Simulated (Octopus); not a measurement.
# TlCl (SMILES [Cl][Tl]): a chain of runs, part 3 of 4

Octopus 16.4. The steps go on from the part before.

**4. Energy and forces at PBE (scalar, in the pseudopotentials, sg15 potentials, box margin 4.99998 angstrom, extra states 0, grid spacing 0.189975 angstrom, mix field default) (run 12)**

Command:

```console
$ OMP_NUM_THREADS=1 octopus > gs.log
```

Output:

```text
Version                : 16.4
************************** Calculation Mode **************************
Input: [CalculationMode = gs]
Input: [SpinComponents = unpolarized]
******************************* Space ********************************
Octopus will run in 3 dimension(s).
Octopus will treat the system as periodic in 0 dimension(s).
Input: [AllElectronType = no]
Input: [PseudopotentialSet = sg15]
Reading Coordinates from Coordinates block
****************************** Species *******************************
  Species 'Cl'
    type             : pseudopotential
    file format      : UPF2
    valence charge   : 7.0
    atomic number    :  17
    form on file     : kleinman-bylander
    lmax             : 1
    llocal           : -1
    projectors per l : 2
    total projectors : 4
    application form : kleinman-bylander
    orbitals         :  0
    bound orbitals   :  0
  Species 'Tl'
    type             : pseudopotential
    file format      : UPF2
    valence charge   : 13.0
    atomic number    :  81
    form on file     : kleinman-bylander
    lmax             : 3
    llocal           : -1
    projectors per l : 2
    total projectors : 8
    application form : kleinman-bylander
    orbitals         :  0
    bound orbitals   :  0
***************************** Symmetries *****************************
Symmetry elements : (Cinf) (sigma)
Symmetry group    : Cinfv
Input: [CurvMethod = curv_affine]
Input: [DerivativesStencil = stencil_star]
Input: [SmearingFunction = semiconducting]
Input: [SymmetrizeDensity = no]
******************************* States *******************************
Total electronic charge  =       20.000
Number of states         =       10
States block-size        =        4
************************** Parallelization ***************************
Info: Octopus will run in *serial*
******************************** Grid ********************************
Simulation Box:
  Type = minimum
  Radius  [A] =   5.000
Main mesh:
  Spacing [A] = ( 0.190, 0.190, 0.190)    volume/point [A^3] =      0.00686
  # inner mesh =     104213
  # total mesh =     190393
  Grid Cutoff [eV] =  1041.913059    Grid Cutoff [Ry] =    76.579204
Input: [StatesPack = yes]
Input: [StatesOrthogonalization = cholesky_serial]
Info: the XCFunctional has been selected to match the pseudopotentials
      used in the calculation.
**************************** Theory Level ****************************
Input: [TheoryLevel = kohn_sham]
Exchange-correlation:
  Exchange
    Perdew, Burke & Ernzerhof (GGA)
  Correlation
    Perdew, Burke & Ernzerhof (GGA)
****************************** Hartree *******************************
Input: [DressedOrbitals = no]
The chosen Poisson solver is 'interpolating scaling functions'
Input: [FilterPotentials = filter_TS]
Info: Pseudopotential for Cl
  Radii for localized parts:
    local part     =  1.3 A
    non-local part =  1.8 A
    orbitals       =  0.0 A
Info: Pseudopotential for Tl
  Radii for localized parts:
    local part     =  1.4 A
    non-local part =  1.8 A
    orbitals       =  0.0 A
Input: [RelativisticCorrection = non_relativistic]
Input: [DFTULevel = dft_u_none]
Input: [MagneticConstrain = 0]
****************** Approximate memory requirements *******************
Mesh
  global  :       1.5 MiB
  local   :       5.8 MiB
  total   :       7.3 MiB
States
  real    :      14.5 MiB (par_kpoints + par_states + par_domains)
  complex :      29.1 MiB (par_kpoints + par_states + par_domains)
Info: Generating external potential
      done.
Input: [InteractionTiming = timing_exact]
Info: Octopus initialization completed.
Info: Starting calculation mode.
Info: Allocating ground state wave-functions
      Block       1 contains       4 states:       1 -       4
      Block       2 contains       4 states:       5 -       8
      Block       3 contains       2 states:       9 -      10
Info: Ground-state allocation done.
Info: Could not find 'restart/gs' directory for restart.
Info: No restart information will be read.
** Warning:
**   Unable to read wavefunctions.
**   Starting from scratch!
**************************** Eigensolver *****************************
Input: [Eigensolver = cg]
Input: [Preconditioner = pre_filter]
Input: [PreconditionerFilterFactor = 0.5000]
Input: [SubspaceDiagonalization = standard]
Input: [MixField = potential] (what to mix during SCF cycles)
Input: [MixingScheme = broyden]
Info: Mixing uses    4 steps and restarts after   20 steps.
Input: [LCAOStart = lcao_states]
Input: [LCAOScaleFactor = 1.000]
Input: [LCAOMaximumOrbitalRadius = 10.58 A]
** Warning:
**   The are no atomic orbitals available, cannot do LCAO.
Info: Unnormalized total charge =     19.882131
Info: Renormalized total charge =     20.000000
Info: Setting up Hamiltonian.
Orthogonalizing wavefunctions.
Info: Ground-state restart information will be written to 'restart/gs'.
Info: SCF using real wavefunctions.
Info: Starting SCF iteration.
*********************** SCF CYCLE ITER #    1 ************************
 etot  =  1.09595744E+03 abs_ev   =  1.63E+04 rel_ev   =  1.35E+01
 ediff =        4.03E+01 abs_dens =  3.40E+01 rel_dens =  1.70E+00
Converged eigenvectors: 0
#  State  Eigenvalue [eV]  Occupation    Error
      1        5.528752    2.000000   ( 1.9E+00)
      2       58.290473    2.000000   ( 3.3E+00)
      3       62.508399    2.000000   ( 3.5E+00)
      4       64.230900    2.000000   ( 3.5E+00)
      5       65.873644    2.000000   ( 3.5E+00)
      6       66.866874    2.000000   ( 3.5E+00)
      7       67.901421    2.000000   ( 3.5E+00)
      8       68.371622    2.000000   ( 3.5E+00)
      9       70.241252    2.000000   ( 3.5E+00)
     10       71.413723    2.000000   ( 3.5E+00)
                                                                     ^
*********************** SCF CYCLE ITER #    2 ************************
 etot  = -2.64226924E+03 abs_ev   =  2.13E+03 rel_ev   =  2.29E+00
 ediff =        1.37E+02 abs_dens =  3.56E+01 rel_dens =  1.78E+00
Converged eigenvectors: 0
#  State  Eigenvalue [eV]  Occupation    Error
      1      -58.389124    2.000000   ( 5.2E-01)
      2      -57.372671    2.000000   ( 6.7E-01)
      3      -57.131541    2.000000   ( 6.5E-01)
      4      -56.966568    2.000000   ( 5.9E-01)
      5      -55.838462    2.000000   ( 6.3E-01)
      6      -49.365695    2.000000   ( 3.9E-01)
      7      -40.837188    2.000000   ( 6.6E-01)
      8      -33.545634    2.000000   ( 6.1E-01)
      9      -32.235745    2.000000   ( 6.3E-01)
     10      -24.475535    2.000000   ( 6.7E-01)
                                                                     ^
[eigenvalue tables of the cycles between left out]
*********************** SCF CYCLE ITER #    3 ************************
 etot  = -2.40487817E+03 abs_ev   =  1.75E+02 rel_ev   =  2.30E-01
 ediff =        8.72E+00 abs_dens =  4.28E+00 rel_dens =  2.14E-01
*********************** SCF CYCLE ITER #    4 ************************
 etot  = -2.30714088E+03 abs_ev   =  7.39E+01 rel_ev   =  1.08E-01
 ediff =        3.59E+00 abs_dens =  8.18E-01 rel_dens =  4.09E-02
*********************** SCF CYCLE ITER #    5 ************************
 etot  = -2.14535567E+03 abs_ev   =  1.22E+02 rel_ev   =  2.18E-01
 ediff =        5.95E+00 abs_dens =  1.14E+00 rel_dens =  5.71E-02
*********************** SCF CYCLE ITER #    6 ************************
 etot  = -1.98329293E+03 abs_ev   =  1.17E+02 rel_ev   =  2.62E-01
 ediff =        5.96E+00 abs_dens =  1.22E+00 rel_dens =  6.12E-02
*********************** SCF CYCLE ITER #    7 ************************
 etot  = -1.69549588E+03 abs_ev   =  2.01E+02 rel_ev   =  8.22E-01
 ediff =        1.06E+01 abs_dens =  1.92E+00 rel_dens =  9.62E-02
*********************** SCF CYCLE ITER #    8 ************************
 etot  = -1.70609545E+03 abs_ev   =  1.00E+01 rel_ev   =  3.93E-02
 ediff =        3.90E-01 abs_dens =  3.85E-01 rel_dens =  1.93E-02
*********************** SCF CYCLE ITER #    9 ************************
 etot  = -1.71320406E+03 abs_ev   =  3.77E+00 rel_ev   =  1.46E-02
 ediff =        2.61E-01 abs_dens =  1.33E-01 rel_dens =  6.65E-03
*********************** SCF CYCLE ITER #   10 ************************
 etot  = -1.71328158E+03 abs_ev   =  1.68E+00 rel_ev   =  6.56E-03
 ediff =        2.85E-03 abs_dens =  1.04E-01 rel_dens =  5.21E-03
*********************** SCF CYCLE ITER #   11 ************************
 etot  = -1.71763115E+03 abs_ev   =  1.07E+00 rel_ev   =  4.16E-03
 ediff =        1.60E-01 abs_dens =  9.83E-02 rel_dens =  4.92E-03
*********************** SCF CYCLE ITER #   12 ************************
 etot  = -1.71822401E+03 abs_ev   =  1.01E-01 rel_ev   =  3.93E-04
 ediff =        2.18E-02 abs_dens =  3.25E-02 rel_dens =  1.62E-03
*********************** SCF CYCLE ITER #   13 ************************
 etot  = -1.71743697E+03 abs_ev   =  3.27E-01 rel_ev   =  1.27E-03
 ediff =        2.89E-02 abs_dens =  1.26E-02 rel_dens =  6.30E-04
*********************** SCF CYCLE ITER #   14 ************************
 etot  = -1.71660537E+03 abs_ev   =  3.43E-01 rel_ev   =  1.33E-03
 ediff =        3.06E-02 abs_dens =  1.94E-02 rel_dens =  9.72E-04
*********************** SCF CYCLE ITER #   15 ************************
 etot  = -1.71668290E+03 abs_ev   =  3.56E-02 rel_ev   =  1.39E-04
 ediff =        2.85E-03 abs_dens =  3.61E-03 rel_dens =  1.81E-04
*********************** SCF CYCLE ITER #   16 ************************
 etot  = -1.71694374E+03 abs_ev   =  8.83E-02 rel_ev   =  3.44E-04
 ediff =        9.59E-03 abs_dens =  7.65E-03 rel_dens =  3.83E-04
*********************** SCF CYCLE ITER #   17 ************************
 etot  = -1.71690726E+03 abs_ev   =  2.47E-02 rel_ev   =  9.63E-05
 ediff =        1.34E-03 abs_dens =  9.13E-04 rel_dens =  4.56E-05
*********************** SCF CYCLE ITER #   18 ************************
 etot  = -1.71689421E+03 abs_ev   =  5.29E-03 rel_ev   =  2.06E-05
 ediff =        4.80E-04 abs_dens =  6.22E-04 rel_dens =  3.11E-05
*********************** SCF CYCLE ITER #   19 ************************
 etot  = -1.71689730E+03 abs_ev   =  1.34E-03 rel_ev   =  5.23E-06
 ediff =        1.14E-04 abs_dens =  2.47E-04 rel_dens =  1.24E-05
*********************** SCF CYCLE ITER #   20 ************************
 etot  = -1.71690004E+03 abs_ev   =  4.46E-04 rel_ev   =  1.73E-06
 ediff =        1.01E-04 abs_dens =  1.29E-04 rel_dens =  6.46E-06
*********************** SCF CYCLE ITER #   21 ************************
 etot  = -1.71689808E+03 abs_ev   =  8.92E-04 rel_ev   =  3.47E-06
 ediff =        7.22E-05 abs_dens =  5.77E-05 rel_dens =  2.89E-06
*********************** SCF CYCLE ITER #   22 ************************
 etot  = -1.71689749E+03 abs_ev   =  1.46E-04 rel_ev   =  5.68E-07
 ediff =        2.17E-05 abs_dens =  1.90E-05 rel_dens =  9.51E-07
Converged eigenvectors: 0
#  State  Eigenvalue [eV]  Occupation    Error
      1      -18.821531    2.000000   ( 1.4E-07)
      2      -16.070930    2.000000   ( 6.1E-07)
      3      -16.064477    2.000000   ( 9.3E-07)
      4      -15.887011    2.000000   ( 4.9E-07)
      5      -15.887008    2.000000   ( 6.3E-07)
      6      -15.715814    2.000000   ( 9.5E-07)
      7      -10.327328    2.000000   ( 1.7E-07)
      8       -6.641214    2.000000   ( 3.9E-07)
      9       -6.641213    2.000000   ( 2.8E-07)
     10       -6.429202    2.000000   ( 1.1E-06)
                                                                     ^
*********************** SCF CYCLE ITER #   23 ************************
 etot  = -1.71689750E+03 abs_ev   =  1.68E-05 rel_ev   =  6.55E-08
 ediff =        4.41E-07 abs_dens =  2.82E-06 rel_dens =  1.41E-07
Converged eigenvectors: 1
#  State  Eigenvalue [eV]  Occupation    Error
      1      -18.821540    2.000000   ( 8.2E-08)
      2      -16.070925    2.000000   ( 2.1E-07)
      3      -16.064473    2.000000   ( 2.8E-07)
      4      -15.887006    2.000000   ( 3.4E-07)
      5      -15.887004    2.000000   ( 4.6E-07)
      6      -15.715811    2.000000   ( 6.0E-07)
      7      -10.327329    2.000000   ( 7.3E-08)
      8       -6.641221    2.000000   ( 2.2E-07)
      9       -6.641221    2.000000   ( 7.4E-08)
     10       -6.429207    2.000000   ( 1.3E-07)
                                                                     ^
Info: SCF converged in   23 iterations
** Warning:
**   Some of the states are not fully converged!
Info: Number of matrix-vector products:       2472
Octopus emitted 3 warnings.
```

It took 20 s on 1 thread of Intel Xeon 6975P-C (Granite Rapids), shared host; peak memory 0.13 GiB.

Runs 13 to 16 aren't shown in full; the table further down has their settings and results.

[end of part 3 of 4]
